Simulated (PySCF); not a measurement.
# UCCSD/ccECP-cc-pVDZ (core potential) run of InNH3O (SMILES [NH2][In][OH])

What is the vertical doublet–quartet gap of InNH3O at UCCSD/ccECP-cc-pVDZ (core potential)? 

The calculation is run with PySCF 2.14.0.

2 further runs of the same task are left out: 1 that didn't finish, 1 set aside as unsound or not needed.

## (1) The system as given

InNH3O has 6 atoms, charge 0, and is taken as a doublet. As SMILES, `[NH2][In][OH]`. The shape is that of a PBE0-D4/def2-TZVP optimisation. This is one conformer, not always the lowest.

Bond lengths: N1–In2 2.069 Å, In2–O3 2.009 Å, N1–H4 1.014 Å, N1–H5 1.016 Å, O3–H6 0.960 Å. Angles: N1–In2–O3 111.2°, In2–N1–H4 113.5°, In2–N1–H5 111.0°, In2–O3–H6 114.3°, H4–N1–H5 107.4°.

## (2) Energy and forces at UCCSD/ccECP-cc-pVDZ (core potential)

calc.py reads:

```python
# [NH2][In][OH]
from pyscf import gto, cc

mol = gto.M(
    atom='''
N     -0.980400    -0.217800    -1.044400
In     0.940900    -0.096700    -0.287400
O      0.933000    -0.108100     1.721700
H     -1.045000     0.034400    -2.024100
H     -1.612200     0.391600    -0.531900
H      1.805600    -0.067200     2.120000
''',
    verbose=4,
    max_memory=1860,
    basis='ccecp-cc-pvdz',
    spin=1,
    ecp='ccecp',
)

mf = mol.UHF()
mf.kernel()

mycc = cc.CCSD(mf)
mycc.kernel()
e_final = mycc.e_tot
print('E = %.10f Eh' % e_final)
grad = mycc.nuc_grad_method().kernel()
```

Run with:

```
OMP_NUM_THREADS=1 python calc.py
```

What it wrote:

```text
PySCF version 2.14.0

[INPUT] num. atoms = 6
[INPUT] num. electrons = 17
[INPUT] charge = 0
[INPUT] spin (= nelec alpha-beta = 2S) = 1
[INPUT] symmetry False subgroup None
[INPUT] Mole.unit = angstrom
[INPUT] Symbol           X                Y                Z      unit          X                Y                Z       unit  Magmom
[INPUT]  1 N     -0.980400000000  -0.217800000000  -1.044400000000 AA   -1.852687492524  -0.411582349930  -1.973629964496 Bohr   0.0
[INPUT]  2 In     0.940900000000  -0.096700000000  -0.287400000000 AA    1.778043310603  -0.182736516245  -0.543107288200 Bohr   0.0
[INPUT]  3 O      0.933000000000  -0.108100000000   1.721700000000 AA    1.763114474219  -0.204279394065   3.253541468664 Bohr   0.0
[INPUT]  4 H     -1.045000000000   0.034400000000  -2.024100000000 AA   -1.974763800170   0.065006578685  -3.824994648732 Bohr   0.0
[INPUT]  5 H     -1.612200000000   0.391600000000  -0.531900000000 AA   -3.046616458024   0.740016750380  -1.005145325656 Bohr   0.0
[INPUT]  6 H      1.805600000000  -0.067200000000   2.120000000000 AA    3.412089490515  -0.126989595571   4.006219384078 Bohr   0.0

nuclear repulsion = 26.4961982971175
number of shells = 24
number of NR pGTOs = 175
number of NR cGTOs = 54
basis = ccecp-cc-pvdz
ecp = ccecp

******** <class 'pyscf.scf.uhf.UHF'> ********
method = UHF
initial guess = minao
damping factor = 0
level_shift factor = 0
DIIS = <class 'pyscf.scf.diis.CDIIS'>
diis_start_cycle = 1
diis_space = 8
diis_damp = 0
SCF conv_tol = 1e-09
SCF conv_tol_grad = None
SCF max_cycles = 50
direct_scf = True
direct_scf_tol = 1e-13
number electrons alpha = 9  beta = 8
Set gradient conv threshold to 3.16228e-05
init E= -28.4852973706265
[... the frontier-level lines of each cycle are left out ...]

cycle= 1 E= -28.924693958415  delta_E= -0.439  |g|= 0.484  |ddm|= 2.64
cycle= 2 E= -28.9934167952129  delta_E= -0.0687  |g|= 0.354  |ddm|= 1.22
cycle= 3 E= -29.0471548515866  delta_E= -0.0537  |g|= 0.0396  |ddm|= 0.447
cycle= 4 E= -29.0496702999868  delta_E= -0.00252  |g|= 0.0172  |ddm|= 0.164
cycle= 5 E= -29.0501743551372  delta_E= -0.000504  |g|= 0.00719  |ddm|= 0.0738
cycle= 6 E= -29.0502806999241  delta_E= -0.000106  |g|= 0.00315  |ddm|= 0.0308
cycle= 7 E= -29.0503113635972  delta_E= -3.07e-05  |g|= 0.00169  |ddm|= 0.0166
cycle= 8 E= -29.0503240654122  delta_E= -1.27e-05  |g|= 0.000981  |ddm|= 0.0118
cycle= 9 E= -29.050329544194  delta_E= -5.48e-06  |g|= 0.000595  |ddm|= 0.00884
cycle= 10 E= -29.0503320608163  delta_E= -2.52e-06  |g|= 0.000301  |ddm|= 0.00712
cycle= 11 E= -29.050332695806  delta_E= -6.35e-07  |g|= 9.96e-05  |ddm|= 0.00436
cycle= 12 E= -29.0503327414962  delta_E= -4.57e-08  |g|= 4.5e-05  |ddm|= 0.000981
cycle= 13 E= -29.050332747369  delta_E= -5.87e-09  |g|= 2.44e-05  |ddm|= 0.000289
cycle= 14 E= -29.0503327487929  delta_E= -1.42e-09  |g|= 1.06e-05  |ddm|= 0.000116
cycle= 15 E= -29.0503327492186  delta_E= -4.26e-10  |g|= 6.34e-06  |ddm|= 8.36e-05
Extra cycle  E= -29.0503327492913  delta_E= -7.27e-11  |g|= 4.68e-06  |ddm|= 1.85e-05
converged SCF energy = -29.0503327492913  <S^2> = 0.77584402  2S+1 = 2.0256792

******** <class 'pyscf.cc.uccsd.UCCSD'> ********
CC2 = 0
CCSD nocc = (np.int64(9), np.int64(8)), nmo = (54, 54)
max_cycle = 50
direct = 0
conv_tol = 1e-07
conv_tol_normt = 1e-06
diis_space = 6
diis_start_cycle = 0
diis_start_energy_diff = 1e+09
Init t2, MP2 energy = -0.402065785715693
Init E_corr(UCCSD) = -0.402065785742059
cycle = 1  E_corr(UCCSD) = -0.406999435125247  dE = -0.00493364938  norm(t1,t2) = 0.100975
cycle = 2  E_corr(UCCSD) = -0.418862237692943  dE = -0.0118628026  norm(t1,t2) = 0.0355229
cycle = 3  E_corr(UCCSD) = -0.419355298701058  dE = -0.000493061008  norm(t1,t2) = 0.0269051
cycle = 4  E_corr(UCCSD) = -0.422496600359692  dE = -0.00314130166  norm(t1,t2) = 0.0132759
cycle = 5  E_corr(UCCSD) = -0.422546491209359  dE = -4.98908497e-05  norm(t1,t2) = 0.00404627
cycle = 6  E_corr(UCCSD) = -0.422327422937699  dE = 0.000219068272  norm(t1,t2) = 0.00215506
cycle = 7  E_corr(UCCSD) = -0.422311367331719  dE = 1.6055606e-05  norm(t1,t2) = 0.000741679
cycle = 8  E_corr(UCCSD) = -0.422337415417519  dE = -2.60480858e-05  norm(t1,t2) = 0.000418578
cycle = 9  E_corr(UCCSD) = -0.422347210595967  dE = -9.79517845e-06  norm(t1,t2) = 0.000196515
cycle = 10  E_corr(UCCSD) = -0.422345092456585  dE = 2.11813938e-06  norm(t1,t2) = 8.48234e-05
cycle = 11  E_corr(UCCSD) = -0.422343776720783  dE = 1.3157358e-06  norm(t1,t2) = 3.59977e-05
cycle = 12  E_corr(UCCSD) = -0.422342998340087  dE = 7.78380696e-07  norm(t1,t2) = 2.29892e-05
cycle = 13  E_corr(UCCSD) = -0.422342588209197  dE = 4.1013089e-07  norm(t1,t2) = 1.25428e-05
cycle = 14  E_corr(UCCSD) = -0.422342578212689  dE = 9.99650801e-09  norm(t1,t2) = 8.15573e-06
cycle = 15  E_corr(UCCSD) = -0.422342578224346  dE = -1.16569532e-11  norm(t1,t2) = 4.00877e-06
cycle = 16  E_corr(UCCSD) = -0.422342600678638  dE = -2.2454292e-08  norm(t1,t2) = 1.84018e-06
cycle = 17  E_corr(UCCSD) = -0.422342612690126  dE = -1.20114883e-08  norm(t1,t2) = 9.35042e-07
UCCSD converged
E(UCCSD) = -29.47267536198141  E_corr = -0.4223426126901259
E = -29.4726753620 Eh
cycle = 1  norm(lambda1,lambda2) = 0.0357453
cycle = 2  norm(lambda1,lambda2) = 0.00981704
cycle = 3  norm(lambda1,lambda2) = 0.007487
cycle = 4  norm(lambda1,lambda2) = 0.00348815
cycle = 5  norm(lambda1,lambda2) = 0.0010843
cycle = 6  norm(lambda1,lambda2) = 0.000491887
cycle = 7  norm(lambda1,lambda2) = 0.000184254
cycle = 8  norm(lambda1,lambda2) = 0.000114534
cycle = 9  norm(lambda1,lambda2) = 6.15331e-05
cycle = 10  norm(lambda1,lambda2) = 2.77146e-05
cycle = 11  norm(lambda1,lambda2) = 1.44814e-05
cycle = 12  norm(lambda1,lambda2) = 9.23236e-06
cycle = 13  norm(lambda1,lambda2) = 4.92666e-06
cycle = 14  norm(lambda1,lambda2) = 3.00912e-06
cycle = 15  norm(lambda1,lambda2) = 1.23731e-06
cycle = 16  norm(lambda1,lambda2) = 5.96057e-07
--------------- UCCSD gradients ---------------
         x                y                z
0 N     0.0002139602     0.0121297370    -0.0026637867
1 In    -0.0068320244    -0.0010167412     0.0105199102
2 O     0.0081880678     0.0000783958    -0.0112540828
3 H     0.0001309747    -0.0039194788     0.0105246674
4 H     0.0058677182    -0.0071242832    -0.0053435479
5 H    -0.0075686965    -0.0001476297    -0.0017831601
----------------------------------------------
```

It took 20 s on 1 thread of Intel Xeon 6975P-C (Granite Rapids), shared host; peak memory 0.49 GiB.

## (3) The quartet

run.py reads:

```python
import pyscf.grad
from pyscf import gto, scf, cc

system = gto.Mole()
system.atom = '''
N       -0.980400      -0.217800      -1.044400
In       0.940900      -0.096700      -0.287400
O        0.933000      -0.108100       1.721700
H       -1.045000       0.034400      -2.024100
H       -1.612200       0.391600      -0.531900
H        1.805600      -0.067200       2.120000
'''
system.max_memory = 1860
system.basis = 'ccecp-cc-pvdz'
system.verbose = 4
system.spin = 3
system.ecp = {'N': 'ccecp', 'In': 'ccecp', 'O': 'ccecp', 'H': 'ccecp'}
system.build()

calc0 = scf.UHF(system)
calc0.kernel()
if not calc0.converged:
    calc0 = calc0.newton().run(calc0.mo_coeff, calc0.mo_occ)

mycc = cc.CCSD(calc0)
mycc.kernel()
energy = mycc.e_tot
print('E = %.10f Eh' % energy)
grad = mycc.Gradients().kernel()
```

Run with:

```
OMP_NUM_THREADS=1 python run.py
```

What it wrote:

```text
PySCF version 2.14.0

[INPUT] num. atoms = 6
[INPUT] num. electrons = 17
[INPUT] charge = 0
[INPUT] spin (= nelec alpha-beta = 2S) = 3
[INPUT] symmetry False subgroup None
[INPUT] Mole.unit = angstrom
[INPUT] Symbol           X                Y                Z      unit          X                Y                Z       unit  Magmom
[INPUT]  1 N     -0.980400000000  -0.217800000000  -1.044400000000 AA   -1.852687492524  -0.411582349930  -1.973629964496 Bohr   0.0
[INPUT]  2 In     0.940900000000  -0.096700000000  -0.287400000000 AA    1.778043310603  -0.182736516245  -0.543107288200 Bohr   0.0
[INPUT]  3 O      0.933000000000  -0.108100000000   1.721700000000 AA    1.763114474219  -0.204279394065   3.253541468664 Bohr   0.0
[INPUT]  4 H     -1.045000000000   0.034400000000  -2.024100000000 AA   -1.974763800170   0.065006578685  -3.824994648732 Bohr   0.0
[INPUT]  5 H     -1.612200000000   0.391600000000  -0.531900000000 AA   -3.046616458024   0.740016750380  -1.005145325656 Bohr   0.0
[INPUT]  6 H      1.805600000000  -0.067200000000   2.120000000000 AA    3.412089490515  -0.126989595571   4.006219384078 Bohr   0.0

nuclear repulsion = 26.4961982971175
number of shells = 24
number of NR pGTOs = 175
number of NR cGTOs = 54
basis = ccecp-cc-pvdz
ecp = {'N': 'ccecp', 'In': 'ccecp', 'O': 'ccecp', 'H': 'ccecp'}

******** <class 'pyscf.scf.uhf.UHF'> ********
method = UHF
initial guess = minao
damping factor = 0
level_shift factor = 0
DIIS = <class 'pyscf.scf.diis.CDIIS'>
diis_start_cycle = 1
diis_space = 8
diis_damp = 0
SCF conv_tol = 1e-09
SCF conv_tol_grad = None
SCF max_cycles = 50
direct_scf = True
direct_scf_tol = 1e-13
number electrons alpha = 10  beta = 7
Set gradient conv threshold to 3.16228e-05
init E= -28.4852973706265
[... the frontier-level lines of each cycle are left out ...]


cycle= 1 E= -28.7718016109762  delta_E= -0.287  |g|= 0.502  |ddm|= 2.75
cycle= 2 E= -28.8617350643842  delta_E= -0.0899  |g|= 0.372  |ddm|= 1.28
cycle= 3 E= -28.9229464646323  delta_E= -0.0612  |g|= 0.0564  |ddm|= 0.491
cycle= 4 E= -28.9274106070347  delta_E= -0.00446  |g|= 0.0204  |ddm|= 0.246
cycle= 5 E= -28.9281217062813  delta_E= -0.000711  |g|= 0.00938  |ddm|= 0.0909
cycle= 6 E= -28.9283256950853  delta_E= -0.000204  |g|= 0.00427  |ddm|= 0.0526
cycle= 7 E= -28.9283862844029  delta_E= -6.06e-05  |g|= 0.00239  |ddm|= 0.0234
cycle= 8 E= -28.9284152588379  delta_E= -2.9e-05  |g|= 0.00135  |ddm|= 0.0168
cycle= 9 E= -28.9284271368385  delta_E= -1.19e-05  |g|= 0.000685  |ddm|= 0.0125
cycle= 10 E= -28.9284301070348  delta_E= -2.97e-06  |g|= 0.000288  |ddm|= 0.00681
cycle= 11 E= -28.9284305109684  delta_E= -4.04e-07  |g|= 0.000128  |ddm|= 0.00232
cycle= 12 E= -28.9284305838639  delta_E= -7.29e-08  |g|= 6.86e-05  |ddm|= 0.00085
cycle= 13 E= -28.9284306038659  delta_E= -2e-08  |g|= 3.78e-05  |ddm|= 0.000478
cycle= 14 E= -28.9284306098246  delta_E= -5.96e-09  |g|= 2.24e-05  |ddm|= 0.000269
cycle= 15 E= -28.928430611788  delta_E= -1.96e-09  |g|= 1.08e-05  |ddm|= 0.00018
cycle= 16 E= -28.928430612222  delta_E= -4.34e-10  |g|= 4.97e-06  |ddm|= 8.83e-05
Extra cycle  E= -28.9284306122615  delta_E= -3.95e-11  |g|= 3.48e-06  |ddm|= 1.43e-05
converged SCF energy = -28.9284306122615  <S^2> = 3.7683308  2S+1 = 4.0091549

******** <class 'pyscf.cc.uccsd.UCCSD'> ********
CC2 = 0
CCSD nocc = (np.int64(10), np.int64(7)), nmo = (54, 54)
max_cycle = 50
direct = 0
conv_tol = 1e-07
conv_tol_normt = 1e-06
diis_space = 6
diis_start_cycle = 0
diis_start_energy_diff = 1e+09
Init t2, MP2 energy = -0.354062784789201
Init E_corr(UCCSD) = -0.35406278480292
cycle = 1  E_corr(UCCSD) = -0.368410761211824  dE = -0.0143479764  norm(t1,t2) = 0.0837279
cycle = 2  E_corr(UCCSD) = -0.377984668063906  dE = -0.00957390685  norm(t1,t2) = 0.0295141
cycle = 3  E_corr(UCCSD) = -0.37889251911382  dE = -0.00090785105  norm(t1,t2) = 0.0241794
cycle = 4  E_corr(UCCSD) = -0.382027239052108  dE = -0.00313471994  norm(t1,t2) = 0.0139354
cycle = 5  E_corr(UCCSD) = -0.382112207496093  dE = -8.4968444e-05  norm(t1,t2) = 0.00843956
cycle = 6  E_corr(UCCSD) = -0.381880969704988  dE = 0.000231237791  norm(t1,t2) = 0.00601078
cycle = 7  E_corr(UCCSD) = -0.381916591244703  dE = -3.56215397e-05  norm(t1,t2) = 0.00382069
cycle = 8  E_corr(UCCSD) = -0.38201556571305  dE = -9.89744683e-05  norm(t1,t2) = 0.00230205
cycle = 9  E_corr(UCCSD) = -0.382067862487309  dE = -5.22967743e-05  norm(t1,t2) = 0.00138581
cycle = 10  E_corr(UCCSD) = -0.382068756929171  dE = -8.94441862e-07  norm(t1,t2) = 0.000672058
cycle = 11  E_corr(UCCSD) = -0.382067129300261  dE = 1.62762891e-06  norm(t1,t2) = 0.000469488
cycle = 12  E_corr(UCCSD) = -0.382055120569339  dE = 1.20087309e-05  norm(t1,t2) = 0.000285929
cycle = 13  E_corr(UCCSD) = -0.382058239099445  dE = -3.11853011e-06  norm(t1,t2) = 0.000193009
cycle = 14  E_corr(UCCSD) = -0.38205731191577  dE = 9.27183675e-07  norm(t1,t2) = 0.000101224
cycle = 15  E_corr(UCCSD) = -0.382057287079249  dE = 2.48365208e-08  norm(t1,t2) = 6.01783e-05
cycle = 16  E_corr(UCCSD) = -0.382056999412244  dE = 2.87667005e-07  norm(t1,t2) = 3.55803e-05
cycle = 17  E_corr(UCCSD) = -0.382056561223275  dE = 4.38188969e-07  norm(t1,t2) = 2.93599e-05
cycle = 18  E_corr(UCCSD) = -0.382056407089324  dE = 1.5413395e-07  norm(t1,t2) = 1.74001e-05
cycle = 19  E_corr(UCCSD) = -0.382056298135689  dE = 1.08953636e-07  norm(t1,t2) = 1.15761e-05
cycle = 20  E_corr(UCCSD) = -0.382056273277336  dE = 2.48583524e-08  norm(t1,t2) = 7.72073e-06
cycle = 21  E_corr(UCCSD) = -0.382056286548972  dE = -1.32716355e-08  norm(t1,t2) = 5.12333e-06
cycle = 22  E_corr(UCCSD) = -0.382056329887793  dE = -4.33388215e-08  norm(t1,t2) = 2.96655e-06
cycle = 23  E_corr(UCCSD) = -0.38205635007235  dE = -2.0184557e-08  norm(t1,t2) = 1.95686e-06
cycle = 24  E_corr(UCCSD) = -0.382056370078981  dE = -2.00066311e-08  norm(t1,t2) = 1.25806e-06
cycle = 25  E_corr(UCCSD) = -0.382056382479597  dE = -1.24006156e-08  norm(t1,t2) = 1.02643e-06
cycle = 26  E_corr(UCCSD) = -0.382056388678056  dE = -6.19845936e-09  norm(t1,t2) = 7.25611e-07
UCCSD converged
E(UCCSD) = -29.31048700093956  E_corr = -0.3820563886780564
E = -29.3104870009 Eh
cycle = 1  norm(lambda1,lambda2) = 0.0347716
cycle = 2  norm(lambda1,lambda2) = 0.0101245
cycle = 3  norm(lambda1,lambda2) = 0.00810288
cycle = 4  norm(lambda1,lambda2) = 0.00327008
cycle = 5  norm(lambda1,lambda2) = 0.00187725
cycle = 6  norm(lambda1,lambda2) = 0.00117224
cycle = 7  norm(lambda1,lambda2) = 0.000759393
cycle = 8  norm(lambda1,lambda2) = 0.000522239
cycle = 9  norm(lambda1,lambda2) = 0.00033734
cycle = 10  norm(lambda1,lambda2) = 0.000166286
cycle = 11  norm(lambda1,lambda2) = 0.000124876
cycle = 12  norm(lambda1,lambda2) = 7.49246e-05
cycle = 13  norm(lambda1,lambda2) = 4.70397e-05
cycle = 14  norm(lambda1,lambda2) = 2.3441e-05
cycle = 15  norm(lambda1,lambda2) = 1.42884e-05
cycle = 16  norm(lambda1,lambda2) = 7.754e-06
cycle = 17  norm(lambda1,lambda2) = 6.21687e-06
cycle = 18  norm(lambda1,lambda2) = 3.55041e-06
cycle = 19  norm(lambda1,lambda2) = 2.59827e-06
cycle = 20  norm(lambda1,lambda2) = 1.72583e-06
cycle = 21  norm(lambda1,lambda2) = 1.19999e-06
cycle = 22  norm(lambda1,lambda2) = 6.95675e-07
--------------- UCCSD gradients ---------------
         x                y                z
0 N     0.0433389836    -0.0062016015     0.0097162826
1 In    -0.0818405692     0.0025770066    -0.0007169792
2 O     0.0174334654     0.0008168828    -0.0232797625
3 H     0.0085659612     0.0040708238     0.0188838228
4 H     0.0208957087    -0.0008488744    -0.0064342662
5 H    -0.0083935497    -0.0004142373     0.0018309025
----------------------------------------------
```

Wall time 23 s (1 thread of Intel Xeon 6975P-C (Granite Rapids), shared host); peak memory 0.48 GiB.

## (4) What came out

At UCCSD/ccECP-cc-pVDZ (core potential):

```
                                                           quantity         value
                                              doublet: total energy  -29.47268 Eh
                      doublet: dipole moment (Hartree–Fock density)        3.10 D
doublet: HOMO energy (Hartree–Fock orbitals) (highest over α and β)      -8.72 eV
 doublet: LUMO energy (Hartree–Fock orbitals) (lowest over α and β)       0.03 eV
                                        doublet: correlation energy    -422.3 mEh
                         doublet: ⟨S²⟩ of the reference determinant         0.776
                                             doublet: T1 diagnostic         0.022
                                  doublet: largest force on an atom    0.716 eV/Å
                                              quartet: total energy  -29.31049 Eh
                      quartet: dipole moment (Hartree–Fock density)        5.51 D
quartet: HOMO energy (Hartree–Fock orbitals) (highest over α and β)      -4.93 eV
 quartet: LUMO energy (Hartree–Fock orbitals) (lowest over α and β)      -0.64 eV
                                        quartet: correlation energy    -382.1 mEh
                         quartet: ⟨S²⟩ of the reference determinant         3.768
                                             quartet: T1 diagnostic         0.024
                                  quartet: largest force on an atom    4.211 eV/Å
                   vertical energy of the quartet above the doublet      4.413 eV
```

In words: At this shape the quartet lies 4.41 eV (102 kcal/mol) above the doublet. The largest force (doublet) is 0.72 eV/Å: the shape isn't a stationary point for this species at this level. Mulliken charges (doublet) of the mean-field density run from -0.70 on O3 to +0.69 on In2. Mulliken charges (quartet) of the mean-field density run from -0.69 on O3 to +0.23 on H5.
